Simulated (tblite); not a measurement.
# Na2N2H4 ((NaNH2)2 ring) at IPEA1-xTB

Aim: the vertical ionisation energy of Na2N2H4 ((NaNH2)2 ring) at IPEA1-xTB, from 2 runs. 

The results are computed with tblite 0.8.0.

17 further runs of the same task are left out: 17 set aside as unsound or not needed.

## (1) The structure to begin with

Na2N2H4: 8 atoms, total charge 0, spin state singlet. The shape comes from GFN2-xTB, which is rough for such elements, and wasn't checked as a minimum.

Bond lengths: Na1–N2 2.273 Å, N2–Na3 2.276 Å, Na1–N4 2.275 Å, Na3–N4 2.274 Å, N2–H5 1.018 Å, N2–H6 1.018 Å, N4–H7 1.018 Å, N4–H8 1.018 Å. Some angles: Na1–N2–Na3 80.7°, N2–Na1–N4 99.3°, N2–Na3–N4 99.2°, Na1–N4–Na3 80.7°, Na1–N2–H5 118.5°, Na1–N2–H6 118.6°, Na3–N2–H5 118.3°, Na3–N2–H6 118.4°, Na1–N4–H7 118.3°, Na1–N4–H8 118.5°.

## (2) Energy and forces at IPEA1-xTB

job.py

```python
import json
import numpy as np
from ase import Atoms
from tblite.ase import TBLite
from ase.units import Hartree
from ase.units import Debye

molecule = Atoms(
    symbols=["Na", "N", "Na", "N", "H", "H", "H", "H"],
    positions=[
        [-0.792420, -1.058880, -0.648630],
        [-1.114650, 0.018510, 1.326490],
        [0.788720, 1.064370, 0.645400],
        [1.113550, -0.018300, -1.327410],
        [-1.085640, -0.525260, 2.187010],
        [-1.957870, 0.576810, 1.445790],
        [1.956410, -0.578960, -1.438260],
        [1.091900, 0.521720, -2.190370],
    ],
)
start = molecule.get_positions()

molecule.calc = TBLite(method="IPEA1-xTB", accuracy=0.1, spin_polarization=1.0)
print(f"Energy: {molecule.get_potential_energy() / Hartree:.6f} Eh")
print(f"Dipole: {np.linalg.norm(molecule.get_dipole_moment()) / Debye:.4f} D")
print("Charges:", np.round(molecule.get_charges(), 4))
print("Forces (eV/angstrom):")
for a, F in zip(molecule, molecule.get_forces()):
    print(f"{a.symbol:<2} {F[0]:11.6f} {F[1]:11.6f} {F[2]:11.6f}")
json.dump(dict(energy=molecule.get_potential_energy(), forces=molecule.get_forces().tolist(), dipole=molecule.get_dipole_moment().tolist(), charges=molecule.get_charges().tolist(),
               symbols=molecule.get_chemical_symbols(), start=start.tolist(), final=molecule.positions.tolist()), open("results.json", "w"))
```

Started as:

```
$ python job.py
```

The log of the run:

```text
------------------------------------------------------------
  cycle        total energy    energy error   density error
------------------------------------------------------------
      1     -9.625801723449  -9.7330497E+00   5.3105617E-01
      2     -10.32773670050  -7.0193498E-01   1.6731024E-01
      3     -10.32491028469   2.8264158E-03   1.6191406E-01
      4     -10.23617008392   8.8740201E-02   1.4062774E-01
      5     -10.38116450945  -1.4499443E-01   2.4794923E-02
      6     -10.38619417680  -5.0296673E-03   2.8348244E-03
      7     -10.38619068675   3.4900471E-06   1.9297494E-03
      8     -10.38620266766  -1.1980914E-05   1.3355931E-03
      9     -10.38620776033  -5.0926694E-06   1.0156890E-03
     10     -10.38621476846  -7.0081252E-06   5.5665957E-05
     11     -10.38621478441  -1.5953303E-08   2.2220615E-05
     12     -10.38621478803  -3.6239562E-09   2.5990721E-06
     13     -10.38621478808  -5.0954796E-11   9.1637003E-08
------------------------------------------------------------

 total:                                   0.006 sec
Energy: -10.386215 Eh
Dipole: 0.0070 D
Charges: [ 0.3696 -0.5389  0.3697 -0.5389  0.0846  0.0846  0.0846  0.0846]
Forces (eV/angstrom):
Na    0.264236    0.353895    0.215206
N     0.716203   -0.008356   -0.853776
Na   -0.264911   -0.355117   -0.215640
N    -0.719501    0.013208    0.853506
H    -0.020897   -0.370546    0.632191
H    -0.615177    0.379512    0.128661
H     0.614100   -0.381937   -0.122237
H     0.025948    0.369339   -0.637911
```

Run time: 0.23 s. Hardware: 1 thread of Intel Xeon at 2.70GHz, shared host.

## (3) The doublet cation at the same level

molecule.xyz

```xyz
8

Na    -0.792420    -1.058880    -0.648630
N     -1.114650     0.018510     1.326490
Na     0.788720     1.064370     0.645400
N      1.113550    -0.018300    -1.327410
H     -1.085640    -0.525260     2.187010
H     -1.957870     0.576810     1.445790
H      1.956410    -0.578960    -1.438260
H      1.091900     0.521720    -2.190370
```

run.py

```python
"""IPEA1-xTB energy and gradient with ASE"""
import json
import numpy as np
from ase.io import read
from tblite.ase import TBLite
from ase.units import Hartree
from ase.units import Debye

system = read("molecule.xyz")
start = system.get_positions()

system.calc = TBLite(
    method="IPEA1-xTB",
    charge=1,
    multiplicity=2,
    accuracy=0.1,
    spin_polarization=1.0,
    verbosity=0,
)
print(f"Energy: {system.get_potential_energy() / Hartree:.6f} Eh")
print(f"Dipole: {np.linalg.norm(system.get_dipole_moment()) / Debye:.4f} D")
print("Charges:", np.round(system.get_charges(), 4))
print("Forces (eV/angstrom):")
for a, F in zip(system, system.get_forces()):
    print(f"{a.symbol:<2} {F[0]:11.6f} {F[1]:11.6f} {F[2]:11.6f}")
json.dump(dict(energy=system.get_potential_energy(), forces=system.get_forces().tolist(), dipole=system.get_dipole_moment().tolist(), charges=system.get_charges().tolist(),
               symbols=system.get_chemical_symbols(), start=start.tolist(), final=system.positions.tolist()), open("results.json", "w"))
```

Started as:

```
$ python run.py
```

The log of the run:

```text
Energy: -10.000530 Eh
Dipole: 0.0086 D
Charges: [ 0.6145 -0.4268  0.6146 -0.4268  0.1561  0.1562  0.1561  0.1562]
Forces (eV/angstrom):
Na    0.085831    0.114230    0.068094
N     0.537105   -0.005730   -0.636649
Na   -0.087021   -0.114916   -0.068987
N    -0.537394    0.006366    0.639051
H     0.040675   -0.293594    0.430636
H    -0.429202    0.299066    0.032599
H     0.427436   -0.299902   -0.028314
H    -0.037430    0.294481   -0.436431
```

It took 1.3 s on 1 thread of Intel Xeon at 2.70GHz, shared host; peak memory 0.091 GiB.

## (4) Results

At IPEA1-xTB:

```
                                          quantity         value
                     singlet Na2N2H4: total energy  -10.38621 Eh
                    singlet Na2N2H4: dipole moment        0.01 D
         singlet Na2N2H4: largest force on an atom    1.116 eV/Å
                      doublet cation: total energy  -10.00053 Eh
          doublet cation: largest force on an atom    0.835 eV/Å
vertical ionisation energy (to the doublet cation)     10.495 eV
```

What this shows: Removing an electron at fixed nuclei costs 10.50 eV (242 kcal/mol). The largest force (singlet Na2N2H4) is 1.12 eV/Å: the shape isn't a stationary point for this species at this level. xTB total energies overstate such differences by several eV unless an empirical shift is taken off; none is applied here. Mulliken charges (singlet Na2N2H4) run from -0.54 on N4 to +0.37 on Na3.
